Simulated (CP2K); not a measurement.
**BLYP-D3(BJ)/DZVP-MOLOPT-SR-GTH (core potential) run of GaNH2F2 (SMILES [NH2][Ga]([F])[F])**

Aim: the vertical singlet–triplet gap of GaNH2F2 at BLYP-D3(BJ)/DZVP-MOLOPT-SR-GTH (core potential), from 2 runs. 

The calculation is run with CP2K 2026.2.

4 further runs of the same task are left out: 2 that didn't finish, 2 set aside as unsound or not needed.

### 1 The structure to begin with

GaNH2F2 has 6 atoms, charge 0, and is taken as a singlet. As SMILES, `[NH2][Ga]([F])[F]`. The shape is that of a PBE0-D4/def2-TZVP optimisation.

Bond lengths: N1–Ga2 1.790 Å, Ga2–F3 1.739 Å, Ga2–F4 1.739 Å, N1–H5 1.006 Å, N1–H6 1.006 Å. Angles: N1–Ga2–F3 122.4°, N1–Ga2–F4 122.4°, F3–Ga2–F4 115.1°, Ga2–N1–H5 121.0°, Ga2–N1–H6 121.0°, H5–N1–H6 112.8°.

### 2 A single-point energy at BLYP-D3(BJ)/DZVP-MOLOPT-SR-GTH (core potential)

molecule.xyz reads:

```xyz
6

N     -0.297500     0.963700    -0.172700
Ga     0.284200    -0.715300     0.042000
F      1.685000    -1.101600     0.997700
F     -0.455300    -2.067700    -0.763400
H      0.025100     1.704800     0.425700
H     -1.199500     1.152100    -0.575400
```

run.inp reads:

```
&FORCE_EVAL
  METHOD QS
  &DFT
    BASIS_SET_FILE_NAME BASIS_MOLOPT
    POTENTIAL_FILE_NAME GTH_POTENTIALS
    CHARGE 0
    MULTIPLICITY 1
    &QS
      METHOD GPW
      EPS_DEFAULT 1.0E-10
    &END QS
    # real-space grids
    &MGRID
      CUTOFF 400
      REL_CUTOFF 50
      NGRIDS 4
    &END MGRID
    &POISSON
      PERIODIC NONE
      POISSON_SOLVER MULTIPOLE
    &END POISSON
    # SCF settings
    &SCF
      SCF_GUESS ATOMIC
      EPS_SCF 1.0E-06
      MAX_SCF 40
      &OT ON
        MINIMIZER DIIS
        PRECONDITIONER FULL_ALL
      &END OT
      &OUTER_SCF
        EPS_SCF 1.0E-06
        MAX_SCF 10
      &END OUTER_SCF
    &END SCF
    &XC
      &XC_FUNCTIONAL BLYP
      &END XC_FUNCTIONAL
      &VDW_POTENTIAL
        POTENTIAL_TYPE PAIR_POTENTIAL
        &PAIR_POTENTIAL
          TYPE DFTD3(BJ)
          PARAMETER_FILE_NAME dftd3.dat
          REFERENCE_FUNCTIONAL BLYP
          R_CUTOFF 15
        &END PAIR_POTENTIAL
      &END VDW_POTENTIAL
    &END XC
    &PRINT
      &MOMENTS
        PERIODIC F
        REFERENCE COM
        MAX_MOMENT 1
      &END MOMENTS
      &MO_CUBES
        NLUMO 3
        NHOMO -1
        WRITE_CUBE F
      &END MO_CUBES
      &HIRSHFELD OFF
      &END HIRSHFELD
    &END PRINT
  &END DFT
  &SUBSYS
    &CELL
      ABC [angstrom] 9.9 10.8 8.8
      PERIODIC NONE
    &END CELL
    &TOPOLOGY
      COORD_FILE_NAME molecule.xyz
      COORD_FILE_FORMAT XYZ
      &CENTER_COORDINATES
      &END CENTER_COORDINATES
    &END TOPOLOGY
    &KIND N
      BASIS_SET DZVP-MOLOPT-SR-GTH-q5
      POTENTIAL GTH-BLYP-q5
    &END KIND
    &KIND Ga
      BASIS_SET DZVP-MOLOPT-SR-GTH-q13
      POTENTIAL GTH-BLYP-q13
    &END KIND
    &KIND F
      BASIS_SET DZVP-MOLOPT-SR-GTH-q7
      POTENTIAL GTH-BLYP-q7
    &END KIND
    &KIND H
      BASIS_SET DZVP-MOLOPT-SR-GTH-q1
      POTENTIAL GTH-BLYP-q1
    &END KIND
  &END SUBSYS
&END FORCE_EVAL
&GLOBAL
  PROJECT_NAME run
  RUN_TYPE ENERGY
  PRINT_LEVEL MEDIUM
&END GLOBAL
```

Run with:

```bash
OMP_NUM_THREADS=1 cp2k.psmp run.inp > run.out
```

The log of the run:

```text
CP2K| version string:                                       CP2K version 2026.2
[...]
 GLOBAL| Method name                                                        CP2K
[...]
 GLOBAL| Run type                                                         ENERGY
[...]
 DFT| Spin restricted Kohn-Sham (RKS) calculation                            RKS
 DFT| Multiplicity                                                             1
[...]
 DFT| Charge                                                                   0
[...]
 FUNCTIONAL| BECKE88:
 FUNCTIONAL| LYP:
[...]
 QS| Method:                                                                 GPW
[...]
 QS| Density cutoff [a.u.]:                                                200.0
[...]
 QS| Relative density cutoff [a.u.]:                                        25.0
[...]
                             - Atoms:                                          6
[...]
                             - Spherical basis functions:                     74
[...]
 Number of electrons:                                                         34
[...]
     1 OT DIIS     0.15E+00    2.3     0.17353907      -132.1008267281 -1.32E+02
[...]
    23 OT DIIS     0.15E+00    1.9     0.00000067      -134.0816441880 -1.96E-10
  *** SCF run converged in    23 steps ***
[...]
  Overlap energy of the core charge distribution:               0.00000030386763
  Self energy of the core charge distribution:               -254.32644001136492
  Core Hamiltonian energy:                                     74.17092510649078
  Hartree energy:                                              68.85866157763169
  Exchange-correlation energy:                                -22.77883867191838
  Dispersion energy:                                           -0.00595249268508
  Total energy:                                              -134.08164418797827
[...]
                     Mulliken Population Analysis
 #  Atom  Element  Kind  Atomic population                           Net charge
       1     N        1          5.217633                             -0.217633
       2     Ga       2         12.259783                              0.740217
       3     F        3          7.360757                             -0.360757
       4     F        3          7.365156                             -0.365156
       5     H        4          0.897994                              0.102006
       6     H        4          0.898677                              0.101323
 # Total charge                             34.000000                 -0.000000
[...]
  Dipole moment [Debye]
    X= -0.1456967E+01 Y=  0.2997919E+01 Z=  0.1314720E+00  Total=      3.3357991
[...]
 HOMO - LUMO gap [eV] :    4.549392
 ENERGY| Total FORCE_EVAL ( QS ) energy [hartree]           -134.081644187978270
[...]
```

Wall time 47 s (1 thread of Intel Xeon at 2.70GHz, shared host); peak memory 0.81 GiB.

### 3 The triplet at the same level

mol.inp reads:

```
&FORCE_EVAL
  METHOD Quickstep
  &DFT
    BASIS_SET_FILE_NAME BASIS_MOLOPT
    POTENTIAL_FILE_NAME GTH_POTENTIALS
    CHARGE 0
    MULTIPLICITY 3
    LSD T
    # Quickstep
    &QS
      METHOD GPW
      EPS_DEFAULT 1.0E-10
    &END QS
    # plane-wave cutoff in Ry
    &MGRID
      CUTOFF 400
      REL_CUTOFF 50
      NGRIDS 4
    &END MGRID
    # isolated system
    &POISSON
      PERIODIC NONE
      POISSON_SOLVER MULTIPOLE
    &END POISSON
    # SCF settings
    &SCF
      SCF_GUESS ATOMIC
      EPS_SCF 1.0E-05
      MAX_SCF 40
      &OT ON
        MINIMIZER DIIS
        PRECONDITIONER FULL_ALL
      &END OT
      &OUTER_SCF
        EPS_SCF 1.0E-05
        MAX_SCF 2
      &END OUTER_SCF
    &END SCF
    &XC
      &XC_FUNCTIONAL BLYP
      &END XC_FUNCTIONAL
      &VDW_POTENTIAL
        POTENTIAL_TYPE PAIR_POTENTIAL
        &PAIR_POTENTIAL
          TYPE DFTD3(BJ)
          PARAMETER_FILE_NAME dftd3.dat
          REFERENCE_FUNCTIONAL BLYP
          R_CUTOFF 15
        &END PAIR_POTENTIAL
      &END VDW_POTENTIAL
    &END XC
    # extra output
    &PRINT
      &MOMENTS
        PERIODIC F
        REFERENCE COM
        MAX_MOMENT 1
      &END MOMENTS
      &MO_CUBES
        NLUMO 2
        NHOMO -1
        WRITE_CUBE F
      &END MO_CUBES
      &HIRSHFELD OFF
      &END HIRSHFELD
    &END PRINT
  &END DFT
  # structure
  &SUBSYS
    # vacuum box
    &CELL
      ABC [angstrom] 9.9 10.8 8.8
      PERIODIC NONE
    &END CELL
    &COORD
      N      4.409750     6.545150     4.110150
      Ga     4.991450     4.866150     4.324850
      F      6.392250     4.479850     5.280550
      F      4.251950     3.513750     3.519450
      H      4.732350     7.286250     4.708550
      H      3.507750     6.733550     3.707450
    &END COORD
    &KIND N
      BASIS_SET DZVP-MOLOPT-SR-GTH-q5
      POTENTIAL GTH-BLYP-q5
    &END KIND
    &KIND Ga
      BASIS_SET DZVP-MOLOPT-SR-GTH-q13
      POTENTIAL GTH-BLYP-q13
    &END KIND
    &KIND F
      BASIS_SET DZVP-MOLOPT-SR-GTH-q7
      POTENTIAL GTH-BLYP-q7
    &END KIND
    &KIND H
      BASIS_SET DZVP-MOLOPT-SR-GTH-q1
      POTENTIAL GTH-BLYP-q1
    &END KIND
  &END SUBSYS
&END FORCE_EVAL

&GLOBAL
  PROJECT mol
  RUN_TYPE ENERGY
  PRINT_LEVEL MEDIUM
&END GLOBAL
```

Run with:

```bash
OMP_NUM_THREADS=1 cp2k.psmp mol.inp > mol.out
```

The log of the run:

```text
CP2K| version string:                                       CP2K version 2026.2
[...]
 GLOBAL| Method name                                                        CP2K
[...]
 GLOBAL| Run type                                                         ENERGY
[...]
 DFT| Spin unrestricted (spin-polarized) Kohn-Sham calculation               UKS
 DFT| Multiplicity                                                             3
[...]
 DFT| Charge                                                                   0
[...]
 FUNCTIONAL| BECKE88:
 FUNCTIONAL| LYP:
[...]
 QS| Method:                                                                 GPW
[...]
 QS| Density cutoff [a.u.]:                                                200.0
[...]
 QS| Relative density cutoff [a.u.]:                                        25.0
[...]
                             - Atoms:                                          6
[...]
                             - Spherical basis functions:                     74
[...]
 Number of electrons:                                                         18
[...]
     1 OT DIIS     0.15E+00    2.8     0.08079645      -132.1081615045 -1.32E+02
[...]
    14 OT DIIS     0.15E+00    3.6     0.00000786      -133.9017446550 -1.81E-07
  *** SCF run converged in    14 steps ***
[...]
  Overlap energy of the core charge distribution:               0.00000030386763
  Self energy of the core charge distribution:               -254.32644001136492
  Core Hamiltonian energy:                                     74.34382651483975
  Hartree energy:                                              68.84244979714653
  Exchange-correlation energy:                                -22.75562876683756
  Dispersion energy:                                           -0.00595249268508
  Total energy:                                              -133.90174465503367
[...]
                     Mulliken Population Analysis
 #  Atom  Element  Kind  Atomic population (alpha,beta) Net charge  Spin moment
       1     N        1         2.809719     1.955326     0.234955     0.854392
       2     Ga       2         6.933554     5.995854     0.070592     0.937701
       3     F        3         3.695102     3.594091    -0.289193     0.101011
       4     F        3         3.698176     3.597787    -0.295963     0.100389
       5     H        4         0.431291     0.428528     0.140181     0.002763
       6     H        4         0.432157     0.428414     0.139429     0.003744
 # Total charge and spin       18.000000    16.000000    -0.000000     2.000000
[...]
  Dipole moment [Debye]
    X= -0.2154767E+01 Y=  0.5962406E+01 Z= -0.6519737E+00  Total=      6.3732543
[...]
 HOMO - LUMO gap [eV] :    0.504979
 ENERGY| Total FORCE_EVAL ( QS ) energy [hartree]           -133.901744655033667
[...]
```

It took 3 min on 1 thread of Intel Xeon at 2.70GHz, shared host; peak memory 1 GiB.

### 4 Outcome

At BLYP-D3(BJ)/DZVP-MOLOPT-SR-GTH (core potential):

```
                                        quantity          value
                           singlet: total energy  -134.08164 Eh
                          singlet: dipole moment         3.34 D
                            singlet: HOMO energy       -6.88 eV
                            singlet: LUMO energy       -2.34 eV
                          singlet: HOMO–LUMO gap        4.55 eV
                      singlet: dispersion energy  -15.63 kJ/mol
                           triplet: total energy  -133.90174 Eh
                          triplet: dipole moment         6.37 D
     triplet: HOMO energy (highest over α and β)       -2.60 eV
                      triplet: dispersion energy  -15.63 kJ/mol
                                   triplet: ⟨S²⟩          2.004
vertical energy of the triplet above the singlet       4.895 eV
```

**Reading.** At this shape the triplet lies 4.90 eV (472 kJ/mol) above the singlet.
